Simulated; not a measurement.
# C2H7OSi: ladder of methods at one geometry in Python

How do the methods compare on C2H7OSi, in result and in cost? A script is to give a ladder of methods at one geometry; the system is C2H7OSi.

All numbers are computed with an electronic-structure code, driven from Python. The levels of theory stand in the script.

### 1 Starting point

Bond lengths: C1–O2 1.411 Å, O2–C3 1.414 Å, C3–Si4 1.874 Å, C1–H5 1.109 Å, C1–H6 1.112 Å, C1–H7 1.113 Å, C3–H8 1.115 Å, C3–H9 1.109 Å, Si4–H10 1.470 Å, Si4–H11 1.470 Å. Angles (14 of 16 angles, heavy atoms first): C1–O2–C3 110.3°, O2–C3–Si4 110.2°, O2–C1–H5 108.6°, O2–C1–H6 110.8°, O2–C1–H7 111.5°, O2–C3–H8 114.1°, O2–C3–H9 108.2°, Si4–C3–H8 109.9°, Si4–C3–H9 107.3°, C3–Si4–H10 109.8°, C3–Si4–H11 109.4°, H5–C1–H6 107.7°, H5–C1–H7 107.7°, H6–C1–H7 110.4°.

No structure file is read: the coordinates are typed or built in the script.

### 2 The code

run_methods.py

```python
"""One geometry of C2H7OSi, method by method."""

import dft as az

geometry = (
    az.Crystal.molecule()
    .atom("C", (-1.4503, 0.4655, -0.1809))
    .atom("O", (-0.6284, -0.6418, -0.4789))
    .atom("C", (0.3753, -0.7884, 0.5063))
    .atom("Si", (1.9653, 0.0216, -0.0649))
    .atom("H", (-2.1672, 0.6092, -1.0151))
    .atom("H", (-2.0402, 0.2812, 0.7439))
    .atom("H", (-0.8553, 1.4006, -0.0821))
    .atom("H", (0.0885, -0.3953, 1.51))
    .atom("H", (0.5831, -1.8709, 0.6315))
    .atom("H", (1.7604, 1.47, -0.2123))
    .atom("H", (2.3687, -0.5515, -1.3575))
)

base = geometry.calculation()
base = base.basis(gaussian="def2-SVP")
base = base.spin("collinear", total=1)

methods = ["mp2", "ccsd", "ccsd_t"]
reports = [base.correlation(m).run(threads=1, backend="cpu").report for m in methods]
print(f"Hartree-Fock reference {reports[0]['reference_energy_ev'] / 27.211386246:.6f} Ha")
best = reports[-1]["free_energy_ev"] - reports[-1]["reference_energy_ev"]
for method, each in zip(methods, reports):
    gained = each["free_energy_ev"] - each["reference_energy_ev"]
    print(f"{method:8s} total {each['free_energy_ev'] / 27.211386246:.6f} Ha  correlation {gained:9.4f} eV  ({100 * gained / best:.1f} % of the last)")
```

### 3 The calls as engine input

The package turns the script's settings into the engine's input (first run):

```yaml
crystal:
  periodic: [false, false, false]
  atoms:
    - { symbol: C, position_ang: [-1.4503, 0.4655, -0.1809] }
    - { symbol: O, position_ang: [-0.6284, -0.6418, -0.4789] }
    - { symbol: C, position_ang: [0.3753, -0.7884, 0.5063] }
    - { symbol: Si, position_ang: [1.9653, 0.0216, -0.0649] }
    - { symbol: H, position_ang: [-2.1672, 0.6092, -1.0151] }
    - { symbol: H, position_ang: [-2.0402, 0.2812, 0.7439] }
    - { symbol: H, position_ang: [-0.8553, 1.4006, -0.0821] }
    - { symbol: H, position_ang: [0.0885, -0.3953, 1.51] }
    - { symbol: H, position_ang: [0.5831, -1.8709, 0.6315] }
    - { symbol: H, position_ang: [1.7604, 1.47, -0.2123] }
    - { symbol: H, position_ang: [2.3687, -0.5515, -1.3575] }
basis:
  gaussian:
    orbitals: def2-SVP
magnetization:
  spin_polarized: true
  initial_magnetization: 1.0
correlation:
  method: mp2
```

### 4 Running it

The run is started by

```
> python run_methods.py
```

Output:

```text
Hartree-Fock reference -443.321555 Ha
mp2      total -443.877144 Ha  correlation  -15.1184 eV  (88.8 % of the last)
ccsd     total -443.930592 Ha  correlation  -16.5727 eV  (97.4 % of the last)
ccsd_t   total -443.947091 Ha  correlation  -17.0217 eV  (100.0 % of the last)
```

It took 54 s on 1 thread of Arm Neoverse V2, shared host; peak memory 0.79 GiB.

### 5 What changed from run to run

The engine's inputs for the other runs:

Run 2, against run 1:

```diff
@@ -22 +22 @@
-  method: mp2
+  method: ccsd
```

Run 3, against run 1:

```diff
@@ -22 +22 @@
-  method: mp2
+  method: ccsd_t
```

### 6 What each run gave

From the records of these 3 runs:

| run | method | energy (eV) | <S²> | iterations in all | CPU time (s) |
| --- | --- | --- | --- | --- | --- |
| 1 | mp2 | -12078.5124 | 0.75 | 12 | 1.5 |
| 2 | ccsd | -12079.9668 | 0.75 | 26 | 20 |
| 3 | ccsd_t | -12080.4158 | 0.75 | 26 | 32 |

Correlation energies (total less mean field):

| method | correlation (eV) | share of the last | miss against the last (eV) | CPU time (s) |
| --- | --- | --- | --- | --- |
| mp2 | -15.118 | 88.8 % | +1.903 | 1.5 |
| ccsd | -16.573 | 97.4 % | +0.449 | 20 |
| ccsd_t | -17.022 | 100.0 % | +0.000 | 32 |

### 7 What came out

```
                    quantity       value
               runs compared           3
correlation energy, last run  -17.022 eV
```

mp2 catches 89 % of the correlation energy of ccsd_t. The dearest, run 3 (ccsd_t), took some 20 times as long as run 1 (mp2). What to keep in mind:
- The geometry is a force-field or estimated start, not a minimum of this method, and the basis set is short of its limit. A lower total doesn't mark the better method: functionals have no common bound, and MP2 and coupled cluster aren't variational.
- The species is open-shell (spin multiplicity 2).
- Inner cores stay frozen, so this is valence correlation.
